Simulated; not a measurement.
# LaP: the structure under pressure, part 3 of 4

The task, for LaP: follow the structure under pressure.

DFT r2SCAN, scalar-relativistic, plane waves, PAW. The steps go on from the part before.

## (4) Relaxing cell and atoms: mesh 12×12×12, 15 GPa

It takes the final geometry of step 3.

input.yaml reads:

```yaml
crystal:
  lattice:
    - [3.4152691046, 0.0, 0.0]
    - [0.0, 3.4152691046, 0.0]
    - [0.0, 0.0, 3.4279944469]
  atoms:
    - { symbol: La, position: [0.0, 0.0, 0.0] }
    - { symbol: P, position: [0.5, 0.5, 0.5] }
scf:
  occupations: { method: gaussian, width: 0.05 }
output:
  forces: true
  stress: true
  eigenvalues: true
kpoints:
  mp_grid: { grid: [12, 12, 12] }
hamiltonian:
  xc: r2scan
relax:
  f_tol: 0.005
  max_steps: 60
  cell: { stress_tol: 0.03, p_target: 15.0 }
```

On the command line:

```console
$ dft run input.yaml --threads 4 --pin off --max-ram 10240MiB --backend cpu --events-out ev --progress --plain --runs-dir out
```

The log of the run:

```text
Warning: RAYON_NUM_THREADS=4 ignored (pool sized by the plan → 4); use --threads N
Engine: dft, x86_64-unknown-linux-gnu
Pseudopotentials: kind: paw
Pseudopotential: La, paw, valence charge 11, recommended cutoff 500 eV (meta_gga), La.paw
Pseudopotential: P, paw, valence charge 5, recommended cutoff 500 eV (meta_gga), P.paw
Functional definition: r2SCAN
  parameter k0 = 0.174
  parameter k1 = 0.065
  parameter a1 = 4.9479
  exchange = r2scan_x(k0 = k0, k1 = k1, a1 = a1)
  correlation = r2scan_c
Crystal: 2 atoms, lattice volume = 39.984 Å³
Basis set: ecut = 500 eV, 1021 PW (Γ), exchange–correlation on 100×100×108 points (64 copies of the dense FFT grid, shifted against one another)
Bands: 12, of which v1, the nominal top of the filled ones, is band 8 counted from 1 (7 counted from 0)
Symmetry: 16 space group operations
Space group: P4/mmm (ITA 123), of the structure as read, at distance tolerance 3.4e-5 Å
k-points: 196 of 1728
Non-local potential: La, projectors of the file, l = 0: 3, l = 1: 2, l = 2: 2, l = 3: 3
Non-local potential: P, projectors of the file, l = 0: 2, l = 1: 2, l = 2: 2
PAW form: soft (Blöchl's): semilocal exchange-correlation on the pseudo side does not see the compensation charge
PAW frozen core: La, regenerated for the run's functional (the file was generated under x = pbe(κ = 0.804, μ = 0.2195149727645171), c = pbe(β = 0.06672455060314922))
PAW frozen core: P, regenerated for the run's functional (the file was generated under x = pbe(κ = 0.804, μ = 0.2195149727645171), c = pbe(β = 0.06672455060314922))
PAW one-centre angular grid: La, 974 points (default); XC on 160 Gauss nodes
PAW one-centre angular grid: P, 302 points (default); XC on 160 Gauss nodes
Initial density: superposition of atomic densities (neutral atoms: chi_scale 0, normalization atom), corrected by the library's trained network
Initial wavefunctions: pseudopotential atomic-orbital guess
Functional: x = r2scan, c = r2scan; τ floored in thin density (d = 2e-4 eV/Å³)
SCF iter   1: F=—  HF=-7026.052092 eV  |F-HF|=—  |Δ(HF+E_count)|=         —  Δρ=1.43e-2  dr2=1.71e-1  dr2_τ=1.86e-2  ethr=1.77e-3  ⟨swp⟩=5.8  Hψ=13656  notcnv=0
preconditioner: auto → none  [metal: Δε(μ)=0.007 eV  Ē_g=12.244 eV  σ=0.050 eV  W_gap=0.08  n_scr=6 (ndim 8)  ℏωp=22.0 eV  f_vac=0.000  D(μ)=0.96/eV (n_scr^D=6)  sad-step TF]
SCF iter   2: F=—  HF=-7026.152614 eV  |F-HF|=—  |Δ(HF+E_count)|=   1.01e-1  Δρ=8.67e-3  dr2=5.93e-2  dr2_τ=9.33e-4  ethr=1.07e-3  ⟨swp⟩=3.7  Hψ=6357  notcnv=0  defer=5
SCF iter   3: F=—  HF=-7026.146874 eV  |F-HF|=—  |Δ(HF+E_count)|=   5.74e-3  Δρ=2.70e-3  dr2=5.14e-3  dr2_τ=2.18e-4  ethr=3.71e-4  ⟨swp⟩=3.5  Hψ=4728  notcnv=0  defer=5
SCF iter   4: F=—  HF=-7026.145879 eV  |F-HF|=—  |Δ(HF+E_count)|=   9.95e-4  Δρ=4.48e-4  dr2=6.30e-5  dr2_τ=1.65e-6  ethr=3.21e-5  ⟨swp⟩=2.0  Hψ=4444  notcnv=0  defer=5
SCF iter   5: F=—  HF=-7026.145926 eV  |F-HF|=—  |Δ(HF+E_count)|=   4.71e-5  Δρ=1.57e-4  dr2=1.47e-5  dr2_τ=2.03e-7  ethr=3.93e-7  ⟨swp⟩=2.0  Hψ=4208  notcnv=0  defer=5
SCF iter   6: F=—  HF=-7026.145928 eV  |F-HF|=—  |Δ(HF+E_count)|=   2.01e-6  Δρ=1.67e-5  dr2=1.81e-7  dr2_τ=2.06e-9  ethr=9.20e-8  ⟨swp⟩=2.0  Hψ=3114  notcnv=0  defer=5
SCF iter   7: F=-7026.145928 eV  HF=-7026.145928 eV  |F-HF|=2.34e-10  |Δ(HF+E_count)|=   6.51e-9  Δρ=1.69e-6  dr2=9.33e-10  dr2_τ=5.97e-11  ethr=6.25e-10  ⟨swp⟩=6.6  Hψ=12395  notcnv=0
SCF 1 converged in 7 iterations: F = -7026.145928 eV  dr2 = 9.33e-10
relax step   1: F+E_penalty+E_count = -7026.14592831 eV  Δ(F+E_penalty+E_count) = +0.000e0 eV  max|allowed force component| = 6.903e-30 eV/Å  Δτ_max = 0.0000 Å  P = +22.013 GPa  Ω = 39.984 Å³  (7 SCF iters, dr2 threshold 1.00e-7 eV, accepted)
Crystal: 2 atoms, lattice volume = 46.095 Å³
Basis set: ecut = 500 eV, 1189 PW (Γ), exchange–correlation on 100×100×108 points (64 copies of the dense FFT grid, shifted against one another)
Initial density: handed on by an earlier stage of this run
Initial wavefunctions: those handed on with the density
iter 1 solved again at ethr=5.75e-5 eV; its pass at ethr=3.10e-3 eV (dr2=9.20e-3 eV) is discarded
SCF iter   1: F=—  HF=-7026.380459 eV  |F-HF|=—  |Δ(HF+E_count)|=         —  Δρ=5.23e-3  dr2=9.44e-3  dr2_τ=5.09e-2  ethr=5.75e-5  ⟨swp⟩=1.6  Hψ=26630  notcnv=0
preconditioner: auto → none  [metal: Δε(μ)=0.014 eV  Ē_g=11.582 eV  σ=0.050 eV  W_gap=0.16  n_scr=6 (ndim 8)  ℏωp=20.5 eV  f_vac=0.000  D(μ)=0.65/eV (n_scr^D=0)]
SCF iter   2: F=—  HF=-7026.618895 eV  |F-HF|=—  |Δ(HF+E_count)|=   2.38e-1  Δρ=2.52e-3  dr2=4.82e-3  dr2_τ=3.63e-4  ethr=5.75e-5  ⟨swp⟩=3.0  Hψ=5004  notcnv=0  defer=3
SCF iter   3: F=—  HF=-7026.617814 eV  |F-HF|=—  |Δ(HF+E_count)|=   1.08e-3  Δρ=1.04e-3  dr2=3.24e-4  dr2_τ=3.96e-5  ethr=3.01e-5  ⟨swp⟩=2.0  Hψ=3493  notcnv=0
SCF iter   4: F=—  HF=-7026.617839 eV  |F-HF|=—  |Δ(HF+E_count)|=   2.43e-5  Δρ=6.29e-4  dr2=1.26e-4  dr2_τ=2.22e-5  ethr=2.03e-6  ⟨swp⟩=2.1  Hψ=4733  notcnv=0
SCF iter   5: F=—  HF=-7026.617893 eV  |F-HF|=—  |Δ(HF+E_count)|=   5.42e-5  Δρ=1.63e-4  dr2=2.02e-5  dr2_τ=3.30e-7  ethr=7.87e-7  ⟨swp⟩=2.4  Hψ=3656  notcnv=0
SCF iter   6: F=—  HF=-7026.617889 eV  |F-HF|=—  |Δ(HF+E_count)|=   3.65e-6  Δρ=2.93e-5  dr2=4.95e-7  dr2_τ=1.22e-8  ethr=1.26e-7  ⟨swp⟩=2.0  Hψ=3110  notcnv=0
SCF iter   7: F=-7026.617889 eV  HF=-7026.617889 eV  |F-HF|=1.50e-8  |Δ(HF+E_count)|=  1.16e-10  Δρ=6.85e-6  dr2=3.56e-8  dr2_τ=6.62e-10  ethr=1.25e-9  ⟨swp⟩=7.5  Hψ=14191  notcnv=0
SCF 2 converged in 7 iterations: F = -7026.617889 eV  dr2 = 3.56e-8
relax step   2: F+E_penalty+E_count = -7026.61788928 eV  Δ(F+E_penalty+E_count) = -4.720e-1 eV  max|allowed force component| = 9.861e-32 eV/Å  Δτ_max = 0.0000 Å  P = +4.584 GPa  Ω = 46.095 Å³  energy of the carried Pulay correction = -1.366e-3 eV  (7 SCF iters, dr2 threshold 2.00e-7 eV, rejected (line search))
Crystal: 2 atoms, lattice volume = 42.238 Å³
Basis set: ecut = 500 eV, 1045 PW (Γ), exchange–correlation on 100×100×108 points (64 copies of the dense FFT grid, shifted against one another)
iter 1 solved again at ethr=1.50e-5 eV; its pass at ethr=3.10e-3 eV (dr2=2.40e-3 eV) is discarded
SCF iter   1: F=—  HF=-7026.294649 eV  |F-HF|=—  |Δ(HF+E_count)|=         —  Δρ=2.77e-3  dr2=2.51e-3  dr2_τ=1.66e-2  ethr=1.50e-5  ⟨swp⟩=2.1  Hψ=25684  notcnv=0
preconditioner: auto → none  [metal: Δε(μ)=0.036 eV  Ē_g=11.919 eV  σ=0.050 eV  W_gap=0.38  n_scr=6 (ndim 8)  ℏωp=21.4 eV  f_vac=0.000  D(μ)=0.90/eV (n_scr^D=6)]
SCF iter   2: F=—  HF=-7026.399236 eV  |F-HF|=—  |Δ(HF+E_count)|=   1.05e-1  Δρ=1.80e-3  dr2=2.26e-3  dr2_τ=1.57e-4  ethr=1.50e-5  ⟨swp⟩=2.5  Hψ=5058  notcnv=0
SCF iter   3: F=—  HF=-7026.398905 eV  |F-HF|=—  |Δ(HF+E_count)|=   3.32e-4  Δρ=8.06e-4  dr2=1.61e-4  dr2_τ=2.11e-5  ethr=1.41e-5  ⟨swp⟩=2.0  Hψ=3532  notcnv=0
SCF iter   4: F=—  HF=-7026.399017 eV  |F-HF|=—  |Δ(HF+E_count)|=   1.12e-4  Δρ=3.51e-4  dr2=2.96e-5  dr2_τ=5.17e-6  ethr=1.01e-6  ⟨swp⟩=2.3  Hψ=4508  notcnv=0
SCF iter   5: F=—  HF=-7026.399043 eV  |F-HF|=—  |Δ(HF+E_count)|=   2.58e-5  Δρ=9.45e-5  dr2=7.23e-6  dr2_τ=1.88e-7  ethr=1.85e-7  ⟨swp⟩=2.1  Hψ=3792  notcnv=0
SCF iter   6: F=—  HF=-7026.399042 eV  |F-HF|=—  |Δ(HF+E_count)|=   9.88e-7  Δρ=1.94e-5  dr2=2.67e-7  dr2_τ=3.56e-9  ethr=4.52e-8  ⟨swp⟩=2.0  Hψ=3126  notcnv=0
SCF iter   7: F=—  HF=-7026.399042 eV  |F-HF|=—  |Δ(HF+E_count)|=   4.00e-7  Δρ=4.10e-6  dr2=1.16e-8  dr2_τ=1.25e-10  ethr=1.67e-9  ⟨swp⟩=2.1  Hψ=3503  notcnv=0
SCF iter   8: F=—  HF=-7026.399042 eV  |F-HF|=—  |Δ(HF+E_count)|=  3.38e-10  Δρ=1.64e-6  dr2=1.99e-9  dr2_τ=2.93e-11  ethr=7.24e-11  ⟨swp⟩=2.5  Hψ=3487  notcnv=0
SCF iter   9: F=—  HF=-7026.399042 eV  |F-HF|=—  |Δ(HF+E_count)|=  8.19e-11  Δρ=6.14e-7  dr2=2.87e-10  dr2_τ=4.48e-12  ethr=1.25e-11  ⟨swp⟩=2.6  Hψ=3145  notcnv=0
SCF iter  10: F=-7026.399042 eV  HF=-7026.399042 eV  |F-HF|=0.00e0  |Δ(HF+E_count)|=  1.36e-11  Δρ=3.44e-8  dr2=3.20e-13  dr2_τ=1.20e-14  ethr=1.00e-12  ⟨swp⟩=5.3  Hψ=12816  notcnv=0
the search or the solves at the SCF's close seem to have found levels that the self-consistency loop had missed (the run counts 1). By its estimate they hold under 1e-12 electrons; where the run keeps them, the occupations were computed again with them
SCF 3 converged in 10 iterations: F = -7026.399042 eV  dr2 = 3.20e-13
relax step   3: F+E_penalty+E_count = -7026.39904173 eV  Δ(F+E_penalty+E_count) = -2.531e-1 eV  max|allowed force component| = 4.930e-32 eV/Å  Δτ_max = 0.0000 Å  P = +14.322 GPa  Ω = 42.238 Å³  energy of the carried Pulay correction = -5.422e-4 eV  (10 SCF iters, accepted)
Crystal: 2 atoms, lattice volume = 42.031 Å³
iter 1 solved again at ethr=1.00e-7 eV; its pass at ethr=3.10e-3 eV (dr2=1.61e-5 eV) is discarded
SCF iter   1: F=—  HF=-7026.379799 eV  |F-HF|=—  |Δ(HF+E_count)|=         —  Δρ=2.00e-4  dr2=1.39e-5  dr2_τ=5.94e-5  ethr=1.00e-7  ⟨swp⟩=2.0  Hψ=23395  notcnv=0
preconditioner: auto → none  [metal: Δε(μ)=0.021 eV  Ē_g=11.897 eV  σ=0.050 eV  W_gap=0.24  n_scr=6 (ndim 8)  ℏωp=21.4 eV  f_vac=0.000  D(μ)=0.81/eV (n_scr^D=6)]
SCF iter   2: F=—  HF=-7026.380144 eV  |F-HF|=—  |Δ(HF+E_count)|=   3.45e-4  Δρ=1.06e-4  dr2=7.23e-6  dr2_τ=5.02e-7  ethr=8.68e-8  ⟨swp⟩=2.1  Hψ=3951  notcnv=0
SCF iter   3: F=—  HF=-7026.380142 eV  |F-HF|=—  |Δ(HF+E_count)|=   1.17e-6  Δρ=4.49e-5  dr2=5.25e-7  dr2_τ=5.10e-8  ethr=4.52e-8  ⟨swp⟩=2.0  Hψ=3139  notcnv=0
SCF iter   4: F=-7026.380143 eV  HF=-7026.380143 eV  |F-HF|=6.96e-8  |Δ(HF+E_count)|=   1.60e-7  Δρ=2.44e-5  dr2=1.50e-7  dr2_τ=2.35e-8  ethr=1.25e-9  ⟨swp⟩=6.8  Hψ=12826  notcnv=0
SCF 4 converged in 4 iterations: F = -7026.380143 eV  dr2 = 1.50e-7
relax step   4: F+E_penalty+E_count = -7026.38014267 eV  Δ(F+E_penalty+E_count) = +1.890e-2 eV  max|allowed force component| = 4.684e-31 eV/Å  Δτ_max = 0.0000 Å  P = +14.964 GPa  Ω = 42.031 Å³  energy of the carried Pulay correction = -4.943e-4 eV  (4 SCF iters, dr2 threshold 2.00e-7 eV, accepted)
Crystal: 2 atoms, lattice volume = 42.019 Å³
iter 1 solved again at ethr=1.95e-9 eV; its pass at ethr=3.10e-3 eV (dr2=3.12e-7 eV) is discarded
SCF iter   1: F=—  HF=-7026.379063 eV  |F-HF|=—  |Δ(HF+E_count)|=         —  Δρ=3.46e-5  dr2=2.78e-7  dr2_τ=2.35e-7  ethr=1.95e-9  ⟨swp⟩=2.0  Hψ=22754  notcnv=0
preconditioner: auto → none  [metal: Δε(μ)=0.021 eV  Ē_g=11.895 eV  σ=0.050 eV  W_gap=0.23  n_scr=6 (ndim 8)  ℏωp=21.4 eV  f_vac=0.000  D(μ)=0.80/eV (n_scr^D=6)]
SCF iter   2: F=—  HF=-7026.379065 eV  |F-HF|=—  |Δ(HF+E_count)|=   1.44e-6  Δρ=1.74e-5  dr2=6.42e-8  dr2_τ=6.76e-9  ethr=1.74e-9  ⟨swp⟩=2.0  Hψ=3921  notcnv=0
SCF iter   3: F=—  HF=-7026.379065 eV  |F-HF|=—  |Δ(HF+E_count)|=   5.78e-8  Δρ=4.65e-6  dr2=6.81e-9  dr2_τ=4.80e-10  ethr=4.01e-10  ⟨swp⟩=2.3  Hψ=3711  notcnv=0
SCF iter   4: F=-7026.379065 eV  HF=-7026.379065 eV  |F-HF|=1.97e-10  |Δ(HF+E_count)|=   1.81e-9  Δρ=1.29e-6  dr2=7.40e-10  dr2_τ=4.09e-11  ethr=2.95e-11  ⟨swp⟩=4.4  Hψ=8037  notcnv=0
SCF 5 converged in 4 iterations: F = -7026.379065 eV  dr2 = 7.40e-10
relax step   5: F+E_penalty+E_count = -7026.37906486 eV  Δ(F+E_penalty+E_count) = +1.078e-3 eV  max|allowed force component| = 1.972e-31 eV/Å  Δτ_max = 0.0000 Å  P = +14.999 GPa  Ω = 42.019 Å³  energy of the carried Pulay correction = -4.916e-4 eV  (4 SCF iters, dr2 threshold 4.73e-9 eV, accepted)
Basis set: ecut = 500 eV, 1045 PW (Γ), exchange–correlation on 108×108×108 points (64 copies of the dense FFT grid, shifted against one another)
Initial wavefunctions: pseudopotential atomic-orbital guess (no wavefunctions were taken with the density)
iter 1 solved again at ethr=2.55e-8 eV; its pass at ethr=3.10e-3 eV (dr2=4.09e-6 eV) is discarded
SCF iter   1: F=—  HF=-7026.379558 eV  |F-HF|=—  |Δ(HF+E_count)|=         —  Δρ=6.16e-5  dr2=1.67e-7  dr2_τ=7.22e-7  ethr=2.55e-8  ⟨swp⟩=3.8  Hψ=20868  notcnv=0
SCF iter   2: F=—  HF=-7026.379560 eV  |F-HF|=—  |Δ(HF+E_count)|=   1.29e-6  Δρ=3.16e-5  dr2=4.11e-8  dr2_τ=6.70e-8  ethr=1.05e-9  ⟨swp⟩=2.0  Hψ=3922  notcnv=0
SCF iter   3: F=—  HF=-7026.379560 eV  |F-HF|=—  |Δ(HF+E_count)|=   2.88e-7  Δρ=3.72e-6  dr2=7.27e-9  dr2_τ=4.63e-10  ethr=2.57e-10  ⟨swp⟩=2.0  Hψ=3921  notcnv=0
SCF iter   4: F=—  HF=-7026.379560 eV  |F-HF|=—  |Δ(HF+E_count)|=  1.88e-10  Δρ=8.07e-7  dr2=3.71e-10  dr2_τ=3.26e-11  ethr=4.55e-11  ⟨swp⟩=2.9  Hψ=3853  notcnv=0
SCF iter   5: F=—  HF=-7026.379560 eV  |F-HF|=—  |Δ(HF+E_count)|=  3.17e-10  Δρ=4.22e-7  dr2=3.81e-11  dr2_τ=8.46e-12  ethr=2.32e-12  ⟨swp⟩=2.8  Hψ=3803  notcnv=0
SCF iter   6: F=-7026.379560 eV  HF=-7026.379560 eV  |F-HF|=1.82e-12  |Δ(HF+E_count)|=  6.00e-11  Δρ=2.63e-8  dr2=2.07e-13  dr2_τ=1.45e-13  ethr=1.00e-12  ⟨swp⟩=6.7  Hψ=11543  notcnv=0
SCF 6 converged in 6 iterations: F = -7026.379560 eV  dr2 = 2.07e-13
relax step   6: F+E_penalty+E_count = -7026.37955988 eV  Δ(F+E_penalty+E_count) = -4.950e-4 eV  max|allowed force component| = 1.972e-31 eV/Å  Δτ_max = 0.0000 Å  P = +14.999 GPa  Ω = 42.019 Å³  stress off target by 2.18e-3 GPa  SCF on the basis re-selected at this cell (its energy is not comparable with the rows above)  (6 SCF iters)
basis re-selected at this cell: Δ(F+E_penalty+E_count) = -4.950e-4 eV, ΔP = -0.000 GPa vs the last step (what re-selecting the basis moved, of the pressure what is left beyond the Pulay correction that the steps carried, after the strain that the cell walked since its last selection, with what the two solves' SCF thresholds leave and, on support functions, any second-order correction that the steps lacked; it is no measure of the basis error at this ecutwfc). The dense FFT grid was sized anew with the basis: this SCF ran on 27×27×27 points, the steps before it on 25×25×27, so part of this shift can come from that change (see relax.cell in the input reference). This SCF's stress stands 2.18e-3 GPa from its target on what of the cell is left free (relax.cell.stress_tol is 3.00e-2 GPa) and its largest allowed force component is 1.97e-31 eV/Å (relax.f_tol is 5.00e-3 eV/Å): within both
SCF converged after 6 iterations
Free energy (F): -7026.379560 eV
Harris-Foulkes:  -7026.379560 eV  (|F-HF|=1.82e-12)
Internal energy: -7026.378557 eV  (E = F + TS)
E sigma→0 (E₀):  -7026.379058 eV
Entropy (-TS):   -0.001003 eV (-0.502 meV/atom)
Fermi energy:    13.374315 eV
--- Per-component energies (eV) ---
  E_band       = 15.566817
  E_kinetic    = 269.193321
  E_local      = -259.278404  (includes V_loc(G=0)·N_el)
  E_nonlocal   = 129.619437
  E_hartree    = 83.592694
  E_xc         = -194.056593
  E_vxc        = -230.025014  (∫ρ·V_xc dr)
  E_paw        = -6014.853736  (= ΣΔE_a)
  E_vpaw       = -72.119132  (= ΣTr[D̂ρ^β])
  E_aug_tail   = 0.000001  (compensation charges beyond the density's cutoff)
  E_vtau       = 10.991216  (kinetic-family band-sum trace: ∫τ·v_τ [+ j·A + Jᵃ·Aᵃ] dr)
  E_ewald      = -1040.572947
  E_core_change = -0.022330  (= ΣΔE_core)
  E_smearing   = -0.001003  (= −TS)
  E_closure    = 0.000000  (closes the sum)
  Σ components = -7026.379560   (vs F -7026.379560, Δ=0.00e0)
--- Forces (eV/Å), atoms counted from 1 ---
  atom   1  La     0.00000000     0.00000000     0.00000000
  atom   2  P      0.00000000     0.00000000     0.00000000
  max |Σ_I F_I| component: 3.94e-31 eV/Å
--- Stress (GPa, compression-positive) ---
       14.999619       0.000000       0.000000
        0.000000      14.999619       0.000000
        0.000000       0.000000      14.997823
  P = ⅓ Tr σ = 14.9990 GPa (149.990 kbar)
--- Band table (eV; the first three rows and the last of 196) ---
  k-point 0: bands = ["-20.0428", "-2.7826", "-2.7825", "-2.7825", "2.3785", "12.4056", "12.4056", "13.7285", "13.7287", "13.7287", "16.4788", "16.4789"]
  k-point 1: bands = ["-20.0311", "-2.9408", "-2.7693", "-2.7693", "2.5342", "12.2812", "12.4671", "13.6219", "13.6219", "13.7714", "16.4426", "16.4688"]
  k-point 2: bands = ["-19.9989", "-3.3352", "-2.7329", "-2.7329", "2.9378", "11.6897", "12.6474", "13.3310", "13.3310", "14.2322", "16.3296", "16.4460"]
  k-point 195: bands = ["-19.5417", "-3.7468", "-3.7468", "-3.7466", "4.8391", "8.5461", "8.5461", "8.5461", "16.5478", "16.5478", "16.5478", "16.9607"]
--- Relaxed structure (5 steps of the walk, 4 accepted, 1 SCFs on fresh bases) ---
  F+E_penalty+E_count = -7026.37955988 eV   max|allowed force component| = 1.972e-31 eV/Å   (the final SCF, on the basis selected at the relaxed cell)
  cell:  # Å, volume = 42.0192 Å³
    - [3.476532629288306, -3.1257587638720225e-34, -2.067809643792261e-33]
    - [4.568416654889879e-34, 3.476532629288306, -3.847087709380951e-34]
    - [-2.075514332565704e-33, -3.861422014075728e-34, 3.476606229111241]
  atoms:
    - { symbol: La, position: [5.9406834055523e-36, 5.300493884444115e-36, 1.6614000454068185e-36] }
    - { symbol: P, position: [0.5, 0.5, 0.49999999999999994] }
```

It took 14 s on 4 threads of Intel Xeon 6975P-C (Granite Rapids), shared host; peak memory 0.6 GiB.

Relaxation path:

| step | energy from step 1 (eV/cell) | largest force component (eV/Å) | pressure (GPa) | volume (Å³) |
| --- | --- | --- | --- | --- |
| 1 | 0.0000 | 0.0000 | 22.01 | 39.98 |
| 2 | -0.4720 | 0.0000 | 4.58 | 46.10 |
| 3 | -0.2531 | 0.0000 | 14.32 | 42.24 |
| 4 | -0.2342 | 0.0000 | 14.96 | 42.03 |
| 5 | -0.2331 | 0.0000 | 15.00 | 42.02 |
| 6 | -0.2336 | 0.0000 | 15.00 | 42.02 |

Step 1 is the start. Step 6 repeats the geometry before it on a plane-wave basis chosen anew for that cell, so its energy need not be comparable with the rows above. Step 2 was tried and not accepted.

«Before» is this run's own start.

|  | before | after | change |
| --- | --- | --- | --- |
| a (Å) | 3.415 | 3.477 | +1.8 % |
| b (Å) | 3.415 | 3.477 | +1.8 % |
| c (Å) | 3.428 | 3.477 | +1.4 % |
| volume (Å³/atom) | 19.99 | 21.01 | +5.1 % |
| shortest distance (Å) | 2.961 | 3.011 | +1.7 % |
| space group (0.01 Å) | P4/mmm | Pm-3m | changed |

(Part 3 of 4 ends here.)
